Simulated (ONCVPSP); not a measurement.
# Tantalum: generating and testing an ONCV potential

Do these settings give a usable potential? It is generated, then checked for transferability, scattering, ghosts and hardness.

Program: ONCVPSP 4.0.1.1 (patched build). Reference atom: PBE, scalar-relativistic, spherical and spin-unpolarised. All values are calculated.

## Step 1: Settings

The settings as typed:

- element: tantalum (Ta, Z = 73)
- type: optimised norm-conserving Vanderbilt (ONCV)
- frozen core: [Kr] 4d10 4f14
- valence charge: 13
- reference configuration: 5s2 5p6 5d3 6s2
- partial waves: 5s+6s: rc 1.82 bohr, ncon 5, nbas 9, qcut 5 1/bohr, 2 projectors; 5p: rc 1.64 bohr, ncon 5, nbas 9, qcut 5.9 1/bohr, 2 projectors, debl 0.6 Ha; 5d: rc 1.86 bohr, ncon 3, nbas 8, qcut 5.5 1/bohr, 2 projectors, debl 2 Ha
- local potential: polynomial inside 1.36 bohr (lpopt 5, dvloc0 1 Ha)
- core correction: Teter function, fcfact 1.5, rcfact 1.2

The outer shells as boxes (Hund's rule for the drawing; the calculation is spin-unpolarised):

```
[Kr] core
4d [↑↓][↑↓][↑↓][↑↓][↑↓]
4f [↑↓][↑↓][↑↓][↑↓][↑↓][↑↓][↑↓]
5s [↑↓]
5p [↑↓][↑↓][↑↓]
5d [↑ ][↑ ][↑ ][  ][  ]
6s [↑↓]
```

The nodes and maxima of the atom's own shells, from an earlier all-electron run, set the scale for the radii.

All-electron outer shells of the reference configuration (PBE, scalar-relativistic, ld1.x):

| shell | level (eV) | outermost node (bohr) | outermost maximum (bohr) |
| --- | --- | --- | --- |
| 5s | -73.00 | 0.54 | 0.98 |
| 5p | -39.40 | 0.58 | 1.13 |
| 4f | -24.70 | – | 0.44 |
| 6s | -5.44 | 1.32 | 2.78 |
| 5d | -3.59 | 0.65 | 1.58 |
| 6p | -1.39 | 1.60 | 3.89 |

## Step 2: Generating the potential

Contents of Ta.dat:

```
# ATOM AND REFERENCE CONFIGURATION
# atsym  z   nc   nv     iexc    psfile
  Ta 73.00   10    4        4      upf
#
#   n    l    f
    1    0    2.00
    2    0    2.00
    2    1    6.00
    3    0    2.00
    3    1    6.00
    3    2   10.00
    4    0    2.00
    4    1    6.00
    4    2   10.00
    4    3   14.00
    5    0    2.00
    5    1    6.00
    5    2    3.00
    6    0    2.00
#
# PSEUDOPOTENTIAL AND OPTIMIZATION
# lmax
    2
#
#   l,   rc,      ep,       ncon, nbas, qcut
    0    1.82    0.00    5    9    5.00
    1    1.64    0.00    5    9    5.90
    2    1.86    0.00    3    8    5.50
#
# LOCAL POTENTIAL
# lloc, lpopt,  rc(5),   dvloc0
    4    5    1.36    1.00
#
# VANDERBILT-KLEINMAN-BYLANDER PROJECTORs
# l, nproj, debl
    0    2    1.80
    1    2    0.60
    2    2    2.00
#
# MODEL CORE CHARGE
# icmod, fcfact, rcfact
    3    1.50    1.20
#
# LOG DERIVATIVE ANALYSIS
# epsh1, epsh2, depsh
   -4.00    5.00    0.02
#
# OUTPUT GRID
# rlmax, drl
    6.00    0.01
#
# TEST CONFIGURATIONS
# ncnf
    4
# nvcnf
#   n    l    f
    4
    5    0    2.00
    5    1    6.00
    5    2    3.00
    6    0    1.00
#
    4
    5    0    2.00
    5    1    6.00
    5    2    3.00
    6    0    0.00
#
    4
    5    0    2.00
    5    1    6.00
    5    2    2.00
    6    0    0.00
#
    4
    5    0    2.00
    5    1    6.00
    5    2    4.00
    6    0    0.00
#
```

On the command line:

```sh
$ oncvpsp.x < Ta.dat > Ta.out
```

What the program wrote to Ta.out (without the consistency checks and plot data):

```text
ONCVPSP  (Optimized Norm-Conservinng Vanderbilt PSeudopotential)
scalar-relativistic version 4.0.1.1, modified

#   n    l    f        energy (Ha)
    1    0    2.00    -2.4758805E+03
    2    0    2.00    -4.2537754E+02
    2    1    6.00    -3.7273829E+02
    3    0    2.00    -9.7446992E+01
    3    1    6.00    -8.1793170E+01
    3    2   10.00    -6.3540421E+01
    4    0    2.00    -1.9867990E+01
    4    1    6.00    -1.4734028E+01
    4    2   10.00    -8.1654646E+00
    4    3   14.00    -9.0786717E-01
    5    0    2.00    -2.6828014E+00
    5    1    6.00    -1.4478904E+00
    5    2    3.00    -1.3196212E-01
    6    0    2.00    -2.0000968E-01

Reference configufation results
  iterations    31
  all-electron total energy (Ha)   -1.56045591D+04

Begin loop to  construct optimized pseudo wave functions
and semi-local pseudopoentials for all angular momenta

Calculating optimized projector #   1

 for l=   0

    Fraction of norm inside rc  0.959232
    Optimizing pswf for qcut=   4.99 a_B^-1,  ecut=  12.46 Ha
    Residual kinetic energy error=  2.29D-03 Ha

    Energy error per electron        Cutoff
         Ha          eV             Ha
         0.01000     0.27211        8.87
         0.00100     0.02721       24.29
         0.00010     0.00272       65.61
         0.00001     0.00027       74.38

Calculating optimized projector #   2

 for l=   0

    Fraction of norm inside rc  0.067676
    Optimizing pswf for qcut=   4.99 a_B^-1,  ecut=  12.46 Ha
    Residual kinetic energy error=  1.13D-03 Ha

    Energy error per electron        Cutoff
         Ha          eV             Ha
         0.01000     0.27211        4.27
         0.00100     0.02721       12.84
         0.00010     0.00272       41.21
         0.00001     0.00027       78.42

WARNING wellstate: negative energy specified for n= 6 l=  1
WARNING scattering state with energy  0.25000000
WARNING will be used for the first projector

   Wellstate for l =  1  n =  6
     eigenvalue =   0.2500
     asymptotic potential =   0.7500
     half-point radius =  3.7056

Calculating optimized projector #   1

 for l=   1

    Fraction of norm inside rc  0.801930
    Optimizing pswf for qcut=   5.91 a_B^-1,  ecut=  17.46 Ha
    Residual kinetic energy error=  1.85D-03 Ha

    Energy error per electron        Cutoff
         Ha          eV             Ha
         0.01000     0.27211        7.99
         0.00100     0.02721       29.08
         0.00010     0.00272       89.39
         0.00001     0.00027      102.05

Calculating optimized projector #   2

 for l=   1

    Fraction of norm inside rc  0.081070
    Optimizing pswf for qcut=   5.91 a_B^-1,  ecut=  17.46 Ha
    Residual kinetic energy error=  7.52D-04 Ha

    Energy error per electron        Cutoff
         Ha          eV             Ha
         0.01000     0.27211        7.08
         0.00100     0.02721       16.38
         0.00010     0.00272       35.05
         0.00001     0.00027       84.64

   Wellstate for l =  2  n =  7
     eigenvalue =   1.8680
     asymptotic potential =   2.3680
     half-point radius =  4.2263

Calculating optimized projector #   1

 for l=   2

    Fraction of norm inside rc  0.430246
    Optimizing pswf for qcut=   5.50 a_B^-1,  ecut=  15.14 Ha
    Residual kinetic energy error=  7.88D-05 Ha

    Energy error per electron        Cutoff
         Ha          eV             Ha
         0.01000     0.27211        9.34
         0.00100     0.02721       12.35
         0.00010     0.00272       14.87
         0.00001     0.00027       47.55

Calculating optimized projector #   2

 for l=   2

    Fraction of norm inside rc  0.103641
    Optimizing pswf for qcut=   5.50 a_B^-1,  ecut=  15.14 Ha
    Residual kinetic energy error=  2.48D-04 Ha

    Energy error per electron        Cutoff
         Ha          eV             Ha
         0.01000     0.27211       10.57
         0.00100     0.02721       13.51
         0.00010     0.00272       16.75
         0.00001     0.00027       31.93

Construct Vanderbilt / Kleinmman-Bylander projectors

B matrix Hermiticity error, ll=   0
   1   2    3.0438E-04

  Orthonormal projector coefficients  8.6978E+00  1.9554E+00

B matrix Hermiticity error, ll=   1
   1   2    2.2810E-04

  Orthonormal projector coefficients  7.3786E+00  1.9336E+00

B matrix Hermiticity error, ll=   2
   1   2   -1.6283E-04

  Orthonormal projector coefficients  3.7299E+00  7.1200E-01

Model core correction analysis
  based on d2Exc/dn_idn_j

d2excae - all-electron derivatives

   -2.816575D-02   -2.458185D-02   -9.639102D-03   -1.559118D-03
   -2.458184D-02   -2.492679D-02   -1.349074D-02   -2.633995D-03
   -9.639057D-03   -1.349071D-02   -1.789113D-02   -1.421124D-02
   -1.558968D-03   -2.633579D-03   -1.420894D-02   -2.448621D-02

d2excps - pseudofunction derivatives with no core correction

   -4.994176D-02   -3.428310D-02   -1.156891D-02   -3.409678D-03
   -3.428384D-02   -3.225130D-02   -1.554933D-02   -3.298076D-03
   -1.156898D-02   -1.554940D-02   -1.898422D-02   -1.450906D-02
   -3.410849D-03   -3.297660D-03   -1.450667D-02   -2.485837D-02

rms 2nd derivative error    6.806513E-03

rmatch, rhocmatch    0.9950    8.2113

Teter function model core charge with specified parameters

d2excps - pseudofunction derivatives with core correction

   -3.948875D-02   -3.035584D-02   -1.095593D-02   -2.520333D-03
   -3.035607D-02   -3.005524D-02   -1.521461D-02   -3.008506D-03
   -1.095596D-02   -1.521469D-02   -1.896279D-02   -1.446041D-02
   -2.520273D-03   -3.008051D-03   -1.445802D-02   -2.477815D-02

rms 2nd derivative error    3.825004E-03

Pseudoatom total energy  -58.388362

Diagnostic tests using Vanderbilt-Kleinman-Bylander pseudopotentials
  1 or more projectors used as specified by nproj input data

   l    rcore       rmatch      e in        delta e   norm test  slope test

   0   1.8206685   1.8759480  -2.6828014   0.0000024   1.0001920   1.0001803
   0   1.8206685   1.8759480  -0.2000097   0.0000030   1.0000370   1.0000300

   1   1.6446187   1.6945529  -1.4478904  -0.0000052   1.0001420   1.0001566
   1   1.6446187   1.6945529   0.2500000   0.0000114   1.0003646   1.0003646

   2   1.8647594   1.9213776  -0.1319621  -0.0000181   1.0000304   0.9998430
   2   1.8647594   1.9213776   1.8680379   0.0000328   1.0002930   1.0002930

 Testing for bound ghosts
   n   l    E NL Schr. Eq   E Basis Diag.   E Cutoff

   1   0       -2.682799       -2.682798    105.93
   2   0       -0.200007       -0.161477    105.93

   2   1       -1.447896       -1.447857    146.33

   3   2       -0.131980       -0.123438     98.85

 Testing for highly-localized positive-energy ghosts
       l    <radius>/rc     E Basis Diag.   E Cutoff

Test configuration 0

   n   l     f        eae           eps        diff
   1   0  2.0000-2475.88045401
   2   0  2.0000 -425.37754144
   2   1  6.0000 -372.73829328
   3   0  2.0000  -97.44699169
   3   1  6.0000  -81.79317025
   3   2 10.0000  -63.54042099
   4   0  2.0000  -19.86799041
   4   1  6.0000  -14.73402809
   4   2 10.0000   -8.16546463
   4   3 14.0000   -0.90786717
   5   0  2.0000   -2.68280139   -2.68279904    2.36D-06
   5   1  6.0000   -1.44789044   -1.44789567   -5.23D-06
   5   2  3.0000   -0.13196212   -0.13198019   -1.81D-05
   6   0  2.0000   -0.20000968   -0.20000664    3.04D-06

    Total energies and differences
      AE_ref= -1.56045591D+04  AE_tst= -1.56045591D+04  dif=  0.00D+00
      PS_ref= -5.83883616D+01  PS_tst= -5.83883616D+01  dif=  2.13D-14
      PSP excitation error= -2.13D-14

Test configuration 1

   n   l     f        eae           eps        diff
   1   0  2.0000-2476.14704793
   2   0  2.0000 -425.64233993
   2   1  6.0000 -373.00315223
   3   0  2.0000  -97.71189400
   3   1  6.0000  -82.05807631
   3   2 10.0000  -63.80521892
   4   0  2.0000  -20.13295369
   4   1  6.0000  -14.99895064
   4   2 10.0000   -8.43025950
   4   3 14.0000   -1.17255225
   5   0  2.0000   -2.94752401   -2.94891071   -1.39D-03
   5   1  6.0000   -1.71333955   -1.71374958   -4.10D-04
   5   2  3.0000   -0.38537274   -0.38527286    9.99D-05
   6   0  1.0000   -0.42703163   -0.42693472    9.69D-05

    Total energies and differences
      AE_ref= -1.56045591D+04  AE_tst= -1.56042480D+04  dif=  3.11D-01
      PS_ref= -5.83883616D+01  PS_tst= -5.80770963D+01  dif=  3.11D-01
      PSP excitation error= -8.05D-05

Test configuration 2

   n   l     f        eae           eps        diff
   1   0  2.0000-2476.45735862
   2   0  2.0000 -425.95023915
   2   1  6.0000 -373.31114770
   3   0  2.0000  -98.01950689
   3   1  6.0000  -82.36569763
   3   2 10.0000  -64.11275572
   4   0  2.0000  -20.44065925
   4   1  6.0000  -15.30663254
   4   2 10.0000   -8.73780818
   4   3 14.0000   -1.47981005
   5   0  2.0000   -3.25430359   -3.25804860   -3.75D-03
   5   1  6.0000   -2.01955083   -2.02074550   -1.19D-03
   5   2  3.0000   -0.67295661   -0.67252854    4.28D-04

    Total energies and differences
      AE_ref= -1.56045591D+04  AE_tst= -1.56036977D+04  dif=  8.61D-01
      PS_ref= -5.83883616D+01  PS_tst= -5.75269864D+01  dif=  8.61D-01
      PSP excitation error=  3.48D-05

Test configuration 3

   n   l     f        eae           eps        diff
   1   0  2.0000-2476.92228184
   2   0  2.0000 -426.41691841
   2   1  6.0000 -373.77788362
   3   0  2.0000  -98.48297828
   3   1  6.0000  -82.82919025
   3   2 10.0000  -64.57679524
   4   0  2.0000  -20.90400410
   4   1  6.0000  -15.77021391
   4   2 10.0000   -9.20174220
   4   3 14.0000   -1.94273879
   5   0  2.0000   -3.71296860   -3.72016515   -7.20D-03
   5   1  6.0000   -2.46752063   -2.47137285   -3.85D-03
   5   2  2.0000   -1.07045410   -1.07071653   -2.62D-04

    Total energies and differences
      AE_ref= -1.56045591D+04  AE_tst= -1.56028303D+04  dif=  1.73D+00
      PS_ref= -5.83883616D+01  PS_tst= -5.66595901D+01  dif=  1.73D+00
      PSP excitation error=  5.90D-05

Test configuration 4

   n   l     f        eae           eps        diff
   1   0  2.0000-2476.06719954
   2   0  2.0000 -425.55888351
   2   1  6.0000 -372.91979578
   3   0  2.0000  -97.62950520
   3   1  6.0000  -81.97568809
   3   2 10.0000  -63.72248963
   4   0  2.0000  -20.05045001
   4   1  6.0000  -14.91626373
   4   2 10.0000   -8.34718669
   4   3 14.0000   -1.08948113
   5   0  2.0000   -2.86505836   -2.86746640   -2.41D-03
   5   1  6.0000   -1.63656802   -1.63666942   -1.01D-04
   5   2  4.0000   -0.33326951   -0.33285926    4.10D-04

    Total energies and differences
      AE_ref= -1.56045591D+04  AE_tst= -1.56041953D+04  dif=  3.64D-01
      PS_ref= -5.83883616D+01  PS_tst= -5.80240693D+01  dif=  3.64D-01
      PSP excitation error= -4.10D-04
```

It took 6.9 s on 1 thread of Neoverse-N1, shared host.

The projector energies used in the p channel were -1.448, 0.250 Ha; the program set a typed value aside.

All-electron and pseudo partial waves u(r) = r·R(r), from the program's wave files:

```csv
r (bohr),5s AE,5s PS,5p AE,5p PS
0.093,0.0470,0.1373,0.1083,0.0161
0.186,0.3145,0.2708,0.2629,0.0621
0.279,-0.3447,0.3985,-0.2567,0.1331
0.372,-0.6088,0.5208,-0.5208,0.2254
0.465,-0.3682,0.6369,-0.4066,0.3361
0.558,0.0775,0.7436,-0.0970,0.4595
0.651,0.5083,0.8346,0.2493,0.5851
0.744,0.8310,0.9048,0.5487,0.7019
0.837,1.0288,0.9517,0.7716,0.8028
0.930,1.1192,0.9767,0.9170,0.8855
1.023,1.1286,0.9815,0.9951,0.9475
1.116,1.0831,0.9660,1.0203,0.9833
1.209,1.0039,0.9284,1.0064,0.9872
1.302,0.9071,0.8680,0.9654,0.9589
1.395,0.8040,0.7885,0.9072,0.9059
1.488,0.7021,0.6978,0.8391,0.8389
1.581,0.6060,0.6052,0.7666,0.7664
1.674,0.5181,0.5180,0.6935,0.6934
1.767,0.4395,0.4395,0.6224,0.6223
1.860,0.3706,0.3705,0.5550,0.5550
1.953,0.3109,0.3108,0.4924,0.4923
2.046,0.2597,0.2596,0.4349,0.4349
2.139,0.2161,0.2160,0.3828,0.3827
2.232,0.1793,0.1792,0.3359,0.3358
2.325,0.1484,0.1483,0.2940,0.2939
2.418,0.1225,0.1225,0.2567,0.2567
```

Densities times 4π (e/bohr³); a dash where the program caps the true core:

```csv
r (bohr),pseudo valence,true core,model core
0.093,4.998,–,12.08
0.279,5.88,–,10.36
0.465,7.364,–,7.57
0.651,8.732,–,4.673
0.837,8.845,23.96,2.391
1.023,7.817,6.881,0.9839
1.209,5.997,2.299,0.3081
1.395,3.91,0.8615,0.06561
1.581,2.343,0.3485,0.006977
1.767,1.409,0.1483,2.666e-05
1.953,0.889,0.06568,0.0002499
2.139,0.5954,0.02998,0.0001328
2.325,0.4218,0.01405,5.589e-06
```

## Step 3: The configuration tests of the same run

Energies count from the reference configuration 5s2 5p6 5d3 6s2; the error is all-electron less pseudo.

| valence configuration | charge | ΔE all-electron (eV) | error AE − PS (meV) |
| --- | --- | --- | --- |
| 5s2 5p6 5d3 6s1 | +1 | 8.468 | -2.2 |
| 5s2 5p6 5d3 6s0 | +2 | 23.440 | +0.9 |
| 5s2 5p6 5d2 6s0 | +3 | 47.044 | +1.6 |
| 5s2 5p6 5d4 6s0 | +1 | 9.902 | -11 |

## Step 4: Does it scatter like the atom?

Taken from the files of the generation run. The phase is arctan(r·R′/R) of the radial function R, unwrapped, with energies in Ha. A pole is an energy at which the radial function vanishes at the test radius. The pseudo phase is shifted by a multiple of π to meet the all-electron one at the reference energy. Levels narrower than the energy grid can be missing from the poles. The last column is the largest difference on the grid between −0.5 and +0.5 Ha.

| channel | radius (bohr) | reference (Ha) | poles AE | poles PS | window around the reference with phases within 0.05 rad (Ha) | largest difference near zero (rad) |
| --- | --- | --- | --- | --- | --- | --- |
| s | 1.84 | -0.20 | -2.37 | -2.37, 4.70 | the whole range | 0.000 |
| p | 1.66 | -1.45 | -0.34 | -0.34 | the whole range | 0.000 |
| d | 1.89 | -0.13 | 1.26 | 1.26 | the whole range | 0.000 |

Phases (rad) along the scan:

```
E (Ha)    s AE    s PS    p AE    p PS
 -3.98   1.171   1.170   1.160   1.160
 -3.50   0.966   0.966   1.065   1.065
 -3.02  -0.359  -0.359   0.883   0.883
 -2.54  -1.478  -1.478   0.439   0.439
 -2.06  -1.675  -1.675  -0.512  -0.512
 -1.58  -1.776  -1.776  -1.144  -1.144
 -1.10  -1.866  -1.866  -1.393  -1.393
 -0.62  -1.977  -1.977  -1.519  -1.519
 -0.14  -2.155  -2.155  -1.601  -1.601
  0.34  -2.509  -2.509  -1.667  -1.667
  0.82  -3.215  -3.217  -1.728  -1.728
  1.30  -3.905  -3.910  -1.796  -1.796
  1.78  -4.243  -4.248  -1.881  -1.882
  2.26  -4.409  -4.414  -2.008  -2.009
  2.74  -4.505  -4.511  -2.231  -2.235
  3.22  -4.568  -4.576  -2.689  -2.702
  3.70  -4.613  -4.625  -3.444  -3.466
  4.18  -4.648  -4.666  -3.992  -4.009
  4.66  -4.678  -4.708  -4.255  -4.268
```

## Step 5: Plane-wave cutoff and ghosts

From the same output: the cutoffs (Ha) at which the residual kinetic energy of the hardest occupied pseudo-wave falls to 1 and 0.1 mHa per electron are 29 Ha and 89 Ha.

The program's own ghost test: no bound ghost flagged; no localised positive-energy state flagged.

Cutoff (Ha) at which the first wave of each channel reaches a given error (Ha per electron):

| error | s | p | d |
| --- | --- | --- | --- |
| 1.0e-02 | 8.9 | 8.0 | 9.3 |
| 3.2e-03 | 11.7 | 15.1 | 10.9 |
| 1.0e-03 | 24.3 | 29.1 | 12.4 |
| 3.2e-04 | 57.6 | 76.5 | 13.6 |
| 1.0e-04 | 65.6 | 89.4 | 14.9 |
| 3.2e-05 | 70.5 | 96.8 | 20.8 |
| 1.0e-05 | 74.4 | 102.0 | 47.5 |

## Step 6: Summary of results

```
                                                quantity                         value
  cutoffs for 1 and 0.1 mHa per electron, occupied waves               29 Ha and 89 Ha
                                            bound ghosts                    none found
                                          GHOST(+) flags            none at low energy
                            largest test error (AE − PS)  -11 meV, for 5s2 5p6 5d4 6s0
largest phase difference near zero energy, channels read                     0.000 rad
 rms error of d²Exc/dn², without and with the model core             6.81 and 3.83 mHa
                 projector energies reset by the program           p: -1.448, 0.250 Ha
```

In words: By total energies transferability is good: the largest error is 11 meV on 9.9 eV, for 5s2 5p6 5d4 6s0. By its cutoff, 29 Ha for the looser tolerance, it is of middling hardness. The tighter tolerance needs 89 Ha, and converged work needs a cutoff nearer that. At the looser tolerance the 5p wave is the slowest; 5s needs 24 Ha. It is free of bound ghosts as far as tested. Near zero energy the phases of the channels with partial waves agree within 0.001 rad. These are tests on the free atom; a crystal test is still owed.
